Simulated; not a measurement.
**The first electron to leave Eu³⁺**

Eu³⁺ stands in [Xe] 4f6. From which sub-shell is an electron easiest to take? Each removal is a run of its own. The parent's configuration is the lowest that an earlier search found at this level.

The numbers are computed with a radial shooting solver on a logarithmic mesh, Libxc functionals (scalar-relativistic Kohn-Sham, PBEsol, spin-polarised, spherical densities, finite nucleus; open shells are filled with parallel spins first), except any that are marked as measured or tabulated.

5 further runs of the same task are left out: 1 that didn't finish, 4 set aside as unsound or not needed.

### 1 Starting point

* element: europium (Z = 63)
* charge: +3
* electrons: 60
* configuration: [Xe] 4f6
* nuclear rms radius: 5.1115 fm

The outer shells:

Eu³⁺
```
[Xe] core
4f [↑ ][↑ ][↑ ][↑ ][↑ ][↑ ][  ]
```

In the logs a row gives level, spin channel, occupation and eigenvalue; Etot, Ekin, Encl (electron-nucleus), Eh (Hartree) and Exc are energies, all in hartree; err is the last residual, it the number of iterations.

### 2 The parent, Eu³⁺

The parent was computed earlier with the same settings: E = -10838.259959 hartree. Its outer levels (eV):

```csv
level,occupation,energy (eV)
4d up,5,-168.07
4d down,5,-162.99
5s up,1,-73.986
5s down,1,-71.284
5p up,3,-51.770
5p down,3,-49.754
4f up,6,-34.805
4f down,0,-30.270
```

### 3 Remove 4f: [Xe] 4f5

Input:

```text
Z 63
configuration [Xe] 4f5
relativity scalar-relativistic
functional pbe_sol,pbe_sol
spin polarised
nucleus finite rms 5.1115 fm
c 137.035999084
```

Log:

```text
1s      1   1.0000       -1778.43732131
2s      1   1.0000        -293.68979794
2p      1   3.0000        -261.93278899
3s      1   1.0000         -66.22454594
3p      1   3.0000         -56.33963522
3d      1   5.0000         -43.09763682
4s      1   1.0000         -14.76767019
4p      1   3.0000         -11.50176783
4d      1   5.0000          -6.94664086
4f      1   5.0000          -2.00195613
5s      1   1.0000          -3.31162383
5p      1   3.0000          -2.45507678
1s      2   1.0000       -1778.43733773
2s      2   1.0000        -293.68796757
2p      2   3.0000        -261.93152057
3s      2   1.0000         -66.15098312
3p      2   3.0000         -56.26652986
3d      2   5.0000         -43.04115603
4s      2   1.0000         -14.59810276
4p      2   3.0000         -11.33360506
4d      2   5.0000          -6.78081913
4f      2   0.0000          -1.85064734
5s      2   1.0000          -3.22909050
5p      2   3.0000          -2.39339310
Etot -10836.624745453799
Ekin 11607.701447443318
Encl -26304.799482493872
Eh 4097.072650112676
Exc -236.59936051592024
err 8.881951764200226e-09
it 15
```

E − E(parent) = 44.496 eV.

### 4 Remove 5p: [Kr] 4d10 4f6 5s2 5p5

Changes since step 3:

```diff
@@ -1,3 +1,3 @@
 Z 63
-configuration [Xe] 4f5
+configuration [Kr] 4d10 4f6 5s2 5p5
 relativity scalar-relativistic
```

Log:

```text
1s      1   1.0000       -1778.25544330
2s      1   1.0000        -293.46784420
2p      1   3.0000        -261.71683591
3s      1   1.0000         -65.95886472
3p      1   3.0000         -56.07520106
3d      1   5.0000         -42.83618044
4s      1   1.0000         -14.53937452
4p      1   3.0000         -11.28262318
4d      1   5.0000          -6.74229033
4f      1   6.0000          -1.83683228
5s      1   1.0000          -3.25724900
5p      1   3.0000          -2.41816981
1s      2   1.0000       -1778.25267059
2s      2   1.0000        -293.46436595
2p      2   3.0000        -261.71311454
3s      2   1.0000         -65.87441377
3p      2   3.0000         -55.99096036
3d      2   5.0000         -42.77066948
4s      2   1.0000         -14.34241307
4p      2   3.0000         -11.08649594
4d      2   5.0000          -6.54658612
4f      2   0.0000          -1.65131111
5s      2   1.0000          -3.12029325
5p      2   2.0000          -2.30446466
Etot -10836.195870953512
Ekin 11607.05881385503
Encl -26315.85255265629
Eh 4109.63773939625
Exc -237.0398715485002
err 1.028514378925018e-08
it 15
```

E − E(parent) = 56.167 eV.

### 5 Remove 5s: [Kr] 4d10 4f6 5s1 5p6

Input:

```text
Z 63
configuration [Kr] 4d10 4f6 5s1 5p6
relativity scalar-relativistic
functional pbe_sol,pbe_sol
spin polarised
nucleus finite rms 5.1115 fm
c 137.035999084
```

Log:

```text
1s      1   1.0000       -1778.30543038
2s      1   1.0000        -293.51604485
2p      1   3.0000        -261.76429908
3s      1   1.0000         -66.00627145
3p      1   3.0000         -56.12245853
3d      1   5.0000         -42.88356268
4s      1   1.0000         -14.58796758
4p      1   3.0000         -11.33131836
4d      1   5.0000          -6.79080545
4f      1   6.0000          -1.88090446
5s      1   1.0000          -3.28800091
5p      1   3.0000          -2.44232759
1s      2   1.0000       -1778.30124297
2s      2   1.0000        -293.51147728
2p      2   3.0000        -261.76030330
3s      2   1.0000         -65.92011117
3p      2   3.0000         -56.03673149
3d      2   5.0000         -42.81680146
4s      2   1.0000         -14.38783087
4p      2   3.0000         -11.13144710
4d      2   5.0000          -6.58999208
4f      2   0.0000          -1.68903882
5s      2   0.0000          -3.14639418
5p      2   3.0000          -2.32949337
Etot -10835.379640748428
Ekin 11606.013213743614
Encl -26311.429591955974
Eh 4107.025530279333
Exc -236.98879281540027
err 1.1215519671051484e-08
it 15
```

E − E(parent) = 78.377 eV.

### 6 Remove 4d: [Kr] 4d9 4f6 5s2 5p6

Input:

```text
Z 63
configuration [Kr] 4d9 4f6 5s2 5p6
relativity scalar-relativistic
functional pbe_sol,pbe_sol
spin polarised
nucleus finite rms 5.1115 fm
c 137.035999084
```

Log:

```text
1s      1   1.0000       -1778.68361180
2s      1   1.0000        -293.92147119
2p      1   3.0000        -262.17013507
3s      1   1.0000         -66.34059901
3p      1   3.0000         -56.45814801
3d      1   5.0000         -43.23220542
4s      1   1.0000         -14.86700633
4p      1   3.0000         -11.59784991
4d      1   5.0000          -7.03764415
4f      1   6.0000          -2.07004746
5s      1   1.0000          -3.33511946
5p      1   3.0000          -2.47166747
1s      2   1.0000       -1778.68307393
2s      2   1.0000        -293.89895519
2p      2   3.0000        -262.15233235
3s      2   1.0000         -66.24013944
3p      2   3.0000         -56.35716515
3d      2   5.0000         -43.14603221
4s      2   1.0000         -14.61051147
4p      2   3.0000         -11.34424920
4d      2   4.0000          -6.78958634
4f      2   0.0000          -1.85138235
5s      2   1.0000          -3.22811614
5p      2   3.0000          -2.39307183
Etot -10831.882099674338
Ekin 11602.909881305419
Encl -26289.608729681204
Eh 4091.3546425723043
Exc -236.5378938708561
err 9.88370829201496e-09
it 15
```

E − E(parent) = 173.55 eV.

### 7 Ion rearranged (move 4f to 6s after a removal): [Xe] 4f4 6s1

Changes since step 6:

```diff
@@ -1,3 +1,3 @@
 Z 63
-configuration [Kr] 4d9 4f6 5s2 5p6
+configuration [Xe] 4f4 6s1
 relativity scalar-relativistic
```

Log:

```text
1s      1   1.0000       -1778.90469585
2s      1   1.0000        -294.19313740
2p      1   3.0000        -262.43095676
3s      1   1.0000         -66.76973010
3p      1   3.0000         -56.88370873
3d      1   5.0000         -43.63898911
4s      1   1.0000         -15.25911724
4p      1   3.0000         -11.98222621
4d      1   5.0000          -7.41003038
4f      1   4.0000          -2.42218047
5s      1   1.0000          -3.57842191
5p      1   3.0000          -2.68769108
6s      1   1.0000          -1.28076039
1s      2   1.0000       -1778.90377022
2s      2   1.0000        -294.19089194
2p      2   3.0000        -262.42923257
3s      2   1.0000         -66.70527587
3p      2   3.0000         -56.81965524
3d      2   5.0000         -43.58934913
4s      2   1.0000         -15.11353602
4p      2   3.0000         -11.83813935
4d      2   5.0000          -7.26815662
4f      2   0.0000          -2.28942051
5s      2   1.0000          -3.50721033
5p      2   3.0000          -2.63009246
6s      2   0.0000          -1.22186378
Etot -10835.635196076948
Ekin 11607.011370625902
Encl -26276.263174303487
Eh 4069.4349009628922
Exc -235.8182933622544
err 6.4991752160931285e-09
it 15
```

E − E(parent) = 71.423 eV.

### 8 Ion rearranged (move 4f to 6p after a removal): [Xe] 4f4 6p1

Changes since step 7:

```diff
@@ -1,3 +1,3 @@
 Z 63
-configuration [Xe] 4f4 6s1
+configuration [Xe] 4f4 6p1
 relativity scalar-relativistic
```

Log:

```text
1s      1   1.0000       -1778.94339429
2s      1   1.0000        -294.23199137
2p      1   3.0000        -262.46977810
3s      1   1.0000         -66.80878004
3p      1   3.0000         -56.92277015
3d      1   5.0000         -43.67808980
4s      1   1.0000         -15.29806032
4p      1   3.0000         -12.02108624
4d      1   5.0000          -7.44874999
4f      1   4.0000          -2.46043966
5s      1   1.0000          -3.61494579
5p      1   3.0000          -2.72155156
6p      1   1.0000          -1.05583545
1s      2   1.0000       -1778.94271681
2s      2   1.0000        -294.22996689
2p      2   3.0000        -262.46804335
3s      2   1.0000         -66.74446984
3p      2   3.0000         -56.85879722
3d      2   5.0000         -43.62852579
4s      2   1.0000         -15.15266260
4p      2   3.0000         -11.87724545
4d      2   5.0000          -7.30722369
4f      2   0.0000          -2.32817345
5s      2   1.0000          -3.54475428
5p      2   3.0000          -2.66662891
6p      2   0.0000          -0.99816193
Etot -10835.389272855276
Ekin 11606.714125631312
Encl -26273.49456541089
Eh 4067.1673525330207
Exc -235.77618560871912
err 5.743802116973956e-09
it 15
```

E − E(parent) = 78.115 eV.

### 9 Ion rearranged (move 4f to 5d after a removal): [Xe] 4f4 5d1

Changes since step 8:

```diff
@@ -1,3 +1,3 @@
 Z 63
-configuration [Xe] 4f4 6p1
+configuration [Xe] 4f4 5d1
 relativity scalar-relativistic
```

Log:

```text
1s      1   1.0000       -1778.76708768
2s      1   1.0000        -294.05028948
2p      1   3.0000        -262.28801399
3s      1   1.0000         -66.63091553
3p      1   3.0000         -56.74490570
3d      1   5.0000         -43.49949488
4s      1   1.0000         -15.12410226
4p      1   3.0000         -11.84721059
4d      1   5.0000          -7.27508096
4f      1   4.0000          -2.29087006
5s      1   1.0000          -3.46484131
5p      1   3.0000          -2.58441498
5d      1   1.0000          -1.46429831
1s      2   1.0000       -1778.76719166
2s      2   1.0000        -294.04643663
2p      2   3.0000        -262.28514311
3s      2   1.0000         -66.56642954
3p      2   3.0000         -56.68072362
3d      2   5.0000         -43.44902217
4s      2   1.0000         -14.97764042
4p      2   3.0000         -11.70246901
4d      2   5.0000          -7.13248589
4f      2   0.0000          -2.15548779
5s      2   1.0000          -3.37958386
5p      2   3.0000          -2.51064594
5d      2   0.0000          -1.40817580
Etot -10835.89826891897
Ekin 11607.157310911713
Encl -26284.40395022675
Eh 4077.3861495190367
Exc -236.0377791229677
err 1.2483502592100226e-08
it 14
```

E − E(parent) = 64.265 eV.

### 10 All runs together

```csv
case,final configuration,Δ-SCF (eV),−ε of the level emptied (eV)
remove 4f,[Xe] 4f5,44.496,34.805
remove 5p,[Kr] 4d10 4f6 5s2 5p5,56.167,49.754
ion rearranged (move 4f to 5d after a removal),[Xe] 4f4 5d1,64.265,-
ion rearranged (move 4f to 6s after a removal),[Xe] 4f4 6s1,71.423,-
ion rearranged (move 4f to 6p after a removal),[Xe] 4f4 6p1,78.115,-
remove 5s,[Kr] 4d10 4f6 5s1 5p6,78.377,71.284
remove 4d,[Kr] 4d9 4f6 5s2 5p6,173.55,162.99
```

What this shows: Removal from 4f costs least (44.496 eV), ahead of 5p (56.167 eV). 4f is also the highest occupied level of the parent. NIST lists 42.9 eV (semi-empirical), between the same two configurations. Open shells are spherical and high-spin; term and fine-structure splittings are not resolved. Spin-orbit splitting is averaged out at the scalar-relativistic level.

Time and hardware: 8 timed runs behind this needed 0.22 to 0.24 s of wall time each (median 0.23 s), on one thread (processor not recorded).
